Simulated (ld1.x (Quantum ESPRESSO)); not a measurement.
# Pseudopotential generation for In: RRKJ, LDA (PW92)

Task: generate the file, and judge it by its errors in other configurations, its logarithmic derivatives, its ghosts and its cutoff.

Method: ld1.x (Quantum ESPRESSO) 7.5, LDA (PW92), scalar-relativistic.

## 1. The atom and the settings

The settings as typed:

```
element                 : indium (In, Z = 49)
type                    : norm-conserving RRKJ (Kleinman–Bylander form)
frozen core             : [Kr] 4d10
valence charge          : 3
reference configuration : 5s1 5p0 (charge +2)
partial waves           : 5p (bound, empty): rc 2.20 bohr; 5s (bound): rc 2.15 bohr
local potential         : the s channel
core correction         : a·sin(br)/r model core, default radius (core density twice the valence density)
```

The nodes and maxima of the atom's own shells, from an earlier all-electron run, set the scale for the radii.

All-electron outer shells of the reference configuration (LDA (PW92), scalar-relativistic, ld1.x):

```csv
shell,level (eV),outermost node (bohr),outermost maximum (bohr)
5s,-24.12,1.02,2.03
5p,-16.52,1.13,2.42
5d,-7.92,1.50,3.75
4f,-4.09,–,5.59
```

## 2. Generating the potential

File In.in:

```
 &input
   title='In', zed=49., rel=1, dft='PW', iswitch=3,
   config='[Kr] 4d10 5s1 5p0',
   nld=2, rlderiv=2.40, eminld=-4.0, emaxld=5.0, deld=0.02
 /
 &inputp
   pseudotype=2, tm=.false., rho0=0.01, lloc=0,
   nlcc=.true.,
   file_pseudopw='In.UPF', file_wfcaegen='ae.wfc', file_wfcncgen='nc.wfc', file_beta='beta', file_chi='chi'
 /
2
5P  2  1   0.00   0.00  2.20  2.20  0.0
5S  1  0   1.00   0.00  2.15  2.15  0.0
 &test
   configts(1)='5s1 5p0'
 /
```

Command:

```sh
ld1.x < In.in > In.out
```

The output, In.out (without the banner and most projector matrices):

```text
     Program LD1 v.7.5
     --------------------------- All-electron run ----------------------------

     In
     scalar relativistic calculation

     atomic number is 49.00
     dft =PW   lsd =0 sic =0 latt =0  beta=0.20 tr2=1.0E-14
     Exchange-correlation= PW
                           (   1   4   0   0   0   0   0)
     mesh =1241 r(mesh) = 100.30140 a.u. xmin = -7.00 dx = 0.01250
     1 Ry =  13.60569312 eV, c = 137.03599908

     n l     nl                  e(Ry)          e(Ha)          e(eV)
     1 0     1S 1( 2.00)     -2038.8163     -1019.4081    -27739.5084
     2 0     2S 1( 2.00)      -306.4717      -153.2358     -4169.7597
     2 1     2P 1( 6.00)      -275.3841      -137.6920     -3746.7910
     3 0     3S 1( 2.00)       -59.2006       -29.6003      -805.4657
     3 1     3P 1( 6.00)       -49.0192       -24.5096      -666.9408
     4 0     4S 1( 2.00)       -10.1189        -5.0594      -137.6746
     4 1     4P 1( 6.00)        -7.0748        -3.5374       -96.2570
     3 2     3D 1(10.00)       -33.1628       -16.5814      -451.2027
     4 2     4D 1(10.00)        -2.7019        -1.3509       -36.7608
     5 0     5S 1( 1.00)        -1.7730        -0.8865       -24.1224
     5 1     5P 1( 0.00)        -1.2143        -0.6072       -16.5217

     final scf error:  7.0E-15 reached in  21 iterations

     Etot =  -11751.038221 Ry,   -5875.519110 Ha, -159881.019906 eV

     Ekin =   12245.160856 Ry,    6122.580428 Ha,  166603.900850 eV
     Encl =  -28361.469504 Ry,  -14180.734752 Ha, -385877.450585 eV
     Eh   =    4672.847791 Ry,    2336.423895 Ha,   63577.333051 eV
     Exc  =    -307.577364 Ry,    -153.788682 Ha,   -4184.803223 eV

     normalization and overlap integrals

     s(1S/1S) =  1.000000  <r> =   0.0297  <r2> =    0.0012  r(max) =   0.0192
     s(2S/2S) =  1.000000  <r> =   0.1286  <r2> =    0.0195  r(max) =   0.1090
     s(2P/2P) =  1.000000  <r> =   0.1122  <r2> =    0.0154  r(max) =   0.0870
     s(3S/3S) =  1.000000  <r> =   0.3492  <r2> =    0.1395  r(max) =   0.3153
     s(3P/3P) =  1.000000  <r> =   0.3476  <r2> =    0.1402  r(max) =   0.3075
     s(4S/4S) =  1.000000  <r> =   0.8475  <r2> =    0.8139  r(max) =   0.7658
     s(4P/4P) =  1.000000  <r> =   0.9211  <r2> =    0.9715  r(max) =   0.8152
     s(3D/3D) =  1.000000  <r> =   0.3246  <r2> =    0.1252  r(max) =   0.2581
     s(4D/4D) =  1.000000  <r> =   1.1672  <r2> =    1.6247  r(max) =   0.9354
     s(5S/5S) =  1.000000  <r> =   2.3216  <r2> =    6.0679  r(max) =   2.0303
     s(5P/5P) =  1.000000  <r> =   2.7996  <r2> =    8.8550  r(max) =   2.4186

     ------------------------ End of All-electron run ------------------------

     --------------------- Generating NC pseudopotential ---------------------

      Generating local pot.: lloc=0, matching radius rcloc =   2.1500

      Computing core charge for nlcc:

       r > 2.19 : true rho core
       r < 2.19 : rho core = a sin(br)/r    a=   1.29  b=   1.25

      Integrated core pseudo-charge :   2.83

      Wfc   5P  rcut= 2.188  Estimated cut-off energy=       35.84 Ry
      This function has    0 nodes for 0 < r <    2.188

     ------------------- End of pseudopotential generation -------------------

     [... the all-electron block is printed once more ...]


     Computing logarithmic derivative in   2.40356
     Computing logarithmic derivative in   2.40356
     Computing the partial wave expansion
       no projector for channel:   0
     R is outside the sphere for l=    1 j= 0.00

     ---------------------- Testing the pseudopotential ----------------------

     In
     scalar relativistic calculation

     atomic number is 49.00   valence charge is  3.00
     dft =PW   lsd =0 sic =0 latt =0  beta=0.20 tr2=1.0E-14
     mesh =1241 r(mesh) = 100.30140 xmin = -7.00 dx = 0.01250

     n l     nl             e AE (Ry)        e PS (Ry)    De AE-PS (Ry)
     1 0     5S   1( 1.00)       -1.77296       -1.77297        0.00000
     2 1     5P   1( 0.00)       -1.21433       -1.21433        0.00000

     eps = 5.2E-15  iter = 10

     Etot =  -11751.038221 Ry,   -5875.519110 Ha, -159881.019906 eV
     Etotps =    -3.930066 Ry,      -1.965033 Ha,     -53.471271 eV

     Ekin =       0.541315 Ry,       0.270657 Ha,       7.364963 eV
     Encl =      -2.438431 Ry,      -1.219216 Ha,     -33.176545 eV
     Ehrt =       0.386098 Ry,       0.193049 Ha,       5.253136 eV
     Ecxc =      -2.419048 Ry,      -1.209524 Ha,     -32.912826 eV
     (Ecc =      -1.807620 Ry,      -0.903810 Ha,     -24.593924 eV)

     ---------------------- End of pseudopotential test ----------------------
```

Wall time 2.4 s (1 thread of Neoverse-V1, shared host). (Generation and the later configuration tests together.)

All-electron and pseudo partial waves u(r) = r·R(r), from the program's wave files:

```
r (bohr)    5p AE   5p PS
   0.110  -0.0600  0.0005
   0.220   0.1827  0.0023
   0.330   0.1312  0.0064
   0.440  -0.0619  0.0144
   0.550  -0.2270  0.0278
   0.660  -0.3058  0.0482
   0.770  -0.3018  0.0766
   0.880  -0.2388  0.1133
   0.990  -0.1413  0.1579
   1.100  -0.0285  0.2091
   1.210   0.0870  0.2651
   1.320   0.1974  0.3238
   1.430   0.2981  0.3828
   1.540   0.3868  0.4399
   1.650   0.4628  0.4932
   1.760   0.5259  0.5413
   1.870   0.5767  0.5831
   1.980   0.6162  0.6180
   2.090   0.6450  0.6452
   2.200   0.6646  0.6646
   2.310   0.6757  0.6757
   2.420   0.6797  0.6797
   2.530   0.6772  0.6772
   2.640   0.6694  0.6694
   2.750   0.6571  0.6571
   2.860   0.6411  0.6411
```

[end of part 1 of 2]
